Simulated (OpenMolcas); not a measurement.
# Pa³⁺ with 8 ligands (fluoride): CASSCF levels and susceptibility

Aim: the ligand-field states of Pa³⁺ in this surrounding, its lowest levels with spin-orbit coupling and its magnetic susceptibility.

Program: OpenMolcas 26.06. Level of theory: state-averaged CASSCF, spin-orbit coupling by RASSI with atomic mean-field integrals. These are calculated values, not measurements, unless marked.

1 further run of the same task is left out (set aside as unsound or not needed).

### Step 1. The atom as given

- Species: Pa³⁺ (protactinium, Z = 91, 88 electrons)
- Basis: ANO-RCC-VDZP [8s7p5d3f1g], 196 functions with the ligands
- Scalar Hamiltonian: DKH2, point nucleus
- Inactive shells: 1s 2s 2p 3s 3p 3d 4s 4p 4d 4f 5s 5p 5d 6s 6p of the metal, and all ligand shells
- Active space: 2 electrons in 7 orbitals (5f)
- Some configurations of this space: 5f²
- Orbitals: optimised for the highest spin of each parity, averaged over all roots

Outer shells as boxes (Hund's rule):

5f2
```
5f [↑ ][↑ ][  ][  ][  ][  ][  ]
```

Pa³⁺ is taken with 8 ligands (fluoride) in cube coordination (Oh) at 2.57 Å. A charge of +0.625 e stands 2.6 Å behind each ligand. Ligand basis ANO-RCC-VDZP. The distances are assumed, not relaxed.

```xyz
9

Pa    0.0000    0.0000    0.0000
F     1.4838    1.4838    1.4838
F     1.4838    1.4838   -1.4838
F     1.4838   -1.4838    1.4838
F     1.4838   -1.4838   -1.4838
F    -1.4838    1.4838    1.4838
F    -1.4838    1.4838   -1.4838
F    -1.4838   -1.4838    1.4838
F    -1.4838   -1.4838   -1.4838
```

The work runs as a chain of OpenMolcas steps in one folder; each step below is one input file. Labels, J, g values, rates, χT and fits are worked out afterwards by a script from the matrices that RASSI stores. The input lists half of the charges; inversion (Group=XYZ) makes the rest.

### Step 2. One- and two-electron integrals

a.inp reads:

```
&GATEWAY
Coord
9

Pa 0.0 0.0 0.0
F 1.483790 1.483790 1.483790
F 1.483790 1.483790 -1.483790
F 1.483790 -1.483790 1.483790
F 1.483790 -1.483790 -1.483790
F -1.483790 1.483790 1.483790
F -1.483790 1.483790 -1.483790
F -1.483790 -1.483790 1.483790
F -1.483790 -1.483790 -1.483790
Basis=Pa.ANO-RCC-VDZP,F.ANO-RCC-VDZP
Group=XYZ
NoMove
AngMom=0.0 0.0 0.0
AMFI
RICD
XField
4 Angstrom 0
2.984901 2.984901 2.984901 0.625000
2.984901 2.984901 -2.984901 0.625000
2.984901 -2.984901 2.984901 0.625000
2.984901 -2.984901 -2.984901 0.625000
&SEWARD
```

On the command line:

```
$ OMP_NUM_THREADS=1 MOLCAS_MEM=2457 MOLCAS_PROJECT=a pymolcas a.inp > a.log
```

The program printed:

```text
Basis set label: PA.ANO-RCC...8S7P5D3F1G.

      Electronic valence basis set:
      ------------------
      Associated Effective Charge  91.000000 au
      Associated Actual Charge     91.000000 au
      Nuclear Model: Point charge

      Shell  nPrim  nBasis  Cartesian Spherical Contaminant
         s      27       8        X
         p      24       7        X
         d      18       5                 X
         f      14       3                 X
         g       6       1                 X
                  Relativistic Douglas-Kroll-Hess integrals:
                    - DKH order of Hamiltonian: 2
                    - DKH order of Properties : 0
                  Atomic mean-field integrals
```

### Step 3. CASSCF: triplets of even parity, 21 roots

a.inp reads:

```
&RASSCF
FileOrb=start.orb
Symmetry=1
Spin=3
nActEl=2 0 0
Inactive=41 42
Ras2=0 7
CIRoot=21 21 1
SDav=21
CIMx=300
Iter=150 100
PrWF=0.3
OrbListing=Nothing
MaxOrb=0
LevShft=1.0
>>> COPY $Project.JobIph JOB001
```

start.orb holds start orbitals that the driver prepared beforehand, or those of the step before.

The program printed (excerpt; [...] marks lines left out):

```text
[...]
      Number of active orbitals                  7
[...]
      Spin quantum number                      1.0
[...]
      Active orbitals                            0   7
[...]
      Number of CSFs                            21
      Number of root(s) required                21
[...]
      Convergence after 14 iterations
[...]
      Natural orbitals and occupation numbers for root  1
      sym 2:   0.621885   0.335345  -0.000000   0.042770   0.621885   0.335345   0.042770
      Natural orbitals and occupation numbers for root  2
      sym 2:  -0.000000   0.416123   0.572520   0.416123   0.011357   0.011357   0.572520
      Natural orbitals and occupation numbers for root  3
      sym 2:   0.011844  -0.000000   0.011844   0.573691   0.573691   0.414465   0.414465
::    RASSCF root number  1 Total energy: -27976.21207229
::    RASSCF root number  2 Total energy: -27976.21207229
::    RASSCF root number  3 Total energy: -27976.21207229
[...]
::    RASSCF root number 18 Total energy: -27976.18672402
::    RASSCF root number 19 Total energy: -27976.12245482
::    RASSCF root number 20 Total energy: -27976.12245482
::    RASSCF root number 21 Total energy: -27976.12245482
```

### Step 4. CASSCF: singlets of even parity, 28 roots

a.inp reads:

```
&RASSCF
FileOrb=start.orb
Symmetry=1
Spin=1
nActEl=2 0 0
Inactive=41 42
Ras2=0 7
CIRoot=28 28 1
SDav=28
CIMx=300
Iter=150 100
PrWF=0.3
OrbListing=Nothing
MaxOrb=0
CIOnly
LevShft=1.0
>>> COPY $Project.JobIph JOB002
```

On the command line:

```
$ OMP_NUM_THREADS=1 MOLCAS_MEM=2457 MOLCAS_PROJECT=a pymolcas a.inp > a.log
```

The program printed (excerpt; [...] marks lines left out):

```text
[...]
      Number of active orbitals                  7
[...]
      Spin quantum number                      0.0
[...]
      Active orbitals                            0   7
[...]
      Number of CSFs                            28
      Number of root(s) required                28
[...]
      Natural orbitals and occupation numbers for root  1
      sym 2:   0.527372   0.133837  -0.000000   0.238337   0.033235   0.966747   0.100472
      Natural orbitals and occupation numbers for root  2
      sym 2:   0.536191  -0.000000   0.135933   0.962339   0.032238   0.096011   0.237288
      Natural orbitals and occupation numbers for root  3
      sym 2:   0.132964   0.004127   0.001044   0.677715   0.337293   0.008422   0.838435
::    RASSCF root number  1 Total energy: -27976.19060153
::    RASSCF root number  2 Total energy: -27976.19060153
::    RASSCF root number  3 Total energy: -27976.18779499
[...]
::    RASSCF root number 25 Total energy: -27976.12220291
::    RASSCF root number 26 Total energy: -27976.12220291
::    RASSCF root number 27 Total energy: -27976.12052713
::    RASSCF root number 28 Total energy: -27976.01343310
```

CIOnly: the orbitals of an earlier block are kept, and only the CI is solved.

### Step 5. State interaction with spin-orbit coupling

a.inp reads:

```
&RASSI
NrOfJobIphs=2 21 28
1 2 3 4 5 6 7 8 9 10 11 12 13 14 15 16 17 18 19 20 21
1 2 3 4 5 6 7 8 9 10 11 12 13 14 15 16 17 18 19 20 21 22 23 24 25 26 27
28
IphNames
JOB001
JOB002
EJob
SpinOrbit
DIPRint=1.0
SOCoupling=1000.0
Subsets=2
Property=9
'ANGMOM' 1 'ANGMOM' 2 'ANGMOM' 3 'MLTPL  1' 1 'MLTPL  1' 2 'MLTPL  1' 3
'AMFI' 1 'AMFI' 2 'AMFI' 3
SOProperty=3
'ANGMOM' 1 'ANGMOM' 2 'ANGMOM' 3
```

The program printed (excerpt; [...] marks lines left out):

```text
SPIN-FREE ENERGIES:
  (Shifted by EMIN (a.u.) =     -27976.2120722903)
 SF State       Relative EMIN(au)   Rel lowest level(eV)    D:o, cm**(-1)
     1             0.0000000000        0.0000000000              0.0000
     2             0.0000000000        0.0000000000              0.0000
     3             0.0000000000        0.0000000000              0.0000
     4             0.0000749591        0.0020397413             16.4516
     5             0.0000749591        0.0020397413             16.4516
     6             0.0045661711        0.1242518444           1002.1587
     7             0.0045661711        0.1242518444           1002.1587
     8             0.0045661711        0.1242518444           1002.1587
     9             0.0071496697        0.1945524235           1569.1711
    10             0.0071496697        0.1945524235           1569.1711
[...]
Eigenvalues of complex Hamiltonian:
   -----------------------------------
  (Shifted by EMIN (a.u.) =     -27976.2120722903)
 SO State       Relative EMIN(au)   Rel lowest level(eV)    D:o, cm**(-1)
     1            -0.0248830895        0.0000000003              0.0000
     2            -0.0248830895        0.0000000002              0.0000
     3            -0.0248830895        0.0000000000              0.0000
     4            -0.0207397376        0.1127463497            909.3606
     5            -0.0207397376        0.1127463497            909.3606
     6            -0.0205865384        0.1169151135            942.9840
     7            -0.0205865384        0.1169151132            942.9840
     8            -0.0205865384        0.1169151136            942.9840
     9            -0.0204770572        0.1198942467            967.0123
    10            -0.0023824658        0.6122731636           4938.3161
    11            -0.0023824658        0.6122731634           4938.3161
[...]
```

These steps: 41 s of run time, 1 thread of Arm Neoverse V2, shared host.

Spin-free states, with their symmetry labels:

```tsv
state	degeneracy	E (cm-1)	free-ion L (%)
3T1	3	0	H (100)
3E	2	16	H (100)
3T1	3	1002	H (95)
3T2	3	1569	H (86)
3A2	1	3589	F (100)
1E	2	4712	G (100)
1T2	3	5328	G (99)
3T1	3	5422	F (94)
3T2	3	5563	F (86)
1T1	3	5690	G (98)
1A1	1	6822	G (94)
1E	2	14015	D (97)
1T2	3	15055	D (79)
1A2	1	17103	I (100)
1E	2	17124	I (98)
1T2	3	17138	I (98)
1T1	3	19420	I (98)
3T1	3	19669	P (99)
1T2	3	19724	I (81)
1A1	1	20092	I (93)
1A1	1	43596	S (99)
```

With spin-orbit coupling:

```
E (cm-1)  Degeneracy  Label  2S+1     J  abs mJ (%)
     0.0           3     T2     3  4.02      3 (58)
   909.4           2      E     3  3.98      2 (50)
   943.0           3     T1     3  4.03      1 (56)
   967.0           1     A1     3  4.03      0 (58)
    4938           2      E     3  4.75      2 (50)
    5046           3     T1     3  4.97      3 (50)
    5111           3     T2     3  3.77      1 (48)
    5722           3     T1     3  5.00      5 (34)
    6513           2      E     3  2.56      2 (50)
    6523           3     T2     3  3.92      1 (44)
    8712           3     T2     3  4.26      3 (49)
    8795           1     A2     3  3.90      2 (93)
    8926           3     T1     3  4.90      1 (34)
    8957           2      E     3  4.48      2 (43)
    9060           3     T2     3  4.59      1 (38)
    9125           1     A1     3  5.62      4 (77)
    9832           3     T2     3  5.10      2 (33)
   10137           3     T1     3  5.14      1 (33)
   10178           3     T1     3  3.28      3 (37)
   10200           1     A1     3  4.54      4 (52)
   10734           2      E     3  5.58      0 (38)
   11208           3     T2     3  5.47      1 (38)
   11942           1     A2     3  5.43      2 (76)
   14904           3     T2     3  4.06      3 (56)
```

Powder χT (cm³ K/mol): 0.99 at 2 K, 0.99 at 5 K, 1.00 at 10 K, 1.00 at 20 K, 1.03 at 50 K, 1.07 at 100 K, 1.11 at 150 K, 1.15 at 200 K, 1.19 at 250 K, 1.23 at 300 K.

The orbitals of the open shell are 98 to 99 % metal; the Mulliken charge of the metal is +2.51 e.

Stevens parameters of the J = 4 multiplet, 967 cm⁻¹ wide (cm⁻¹): B40 = 3.573e-01, B44 = 1.809e+00, B60 = 2.471e-03, B64 = -5.313e-02.

### Step 6. Summary of results

```
                                            quantity                            value
                                              method                           CASSCF
                              spin-free ground state  3T1, 3-fold in its orbital part
first state of the same spin within the active space                  3E at 16.5 cm⁻¹
                                        lowest level                        3-fold T2
                                          next level                       909.4 cm⁻¹
                                         χT at 300 K                   1.23 cm³ K/mol
                           effective moment at 300 K                          3.14 μB
```

In words: The spin-free ground state (3T1) comes to 100 % from free-ion H terms and keeps the highest spin of the shell. The singlets rest on orbitals optimised for another spin in at least one step, which raises them against the optimised states. Spin-orbit splittings of 6p shells come out too small at this level.
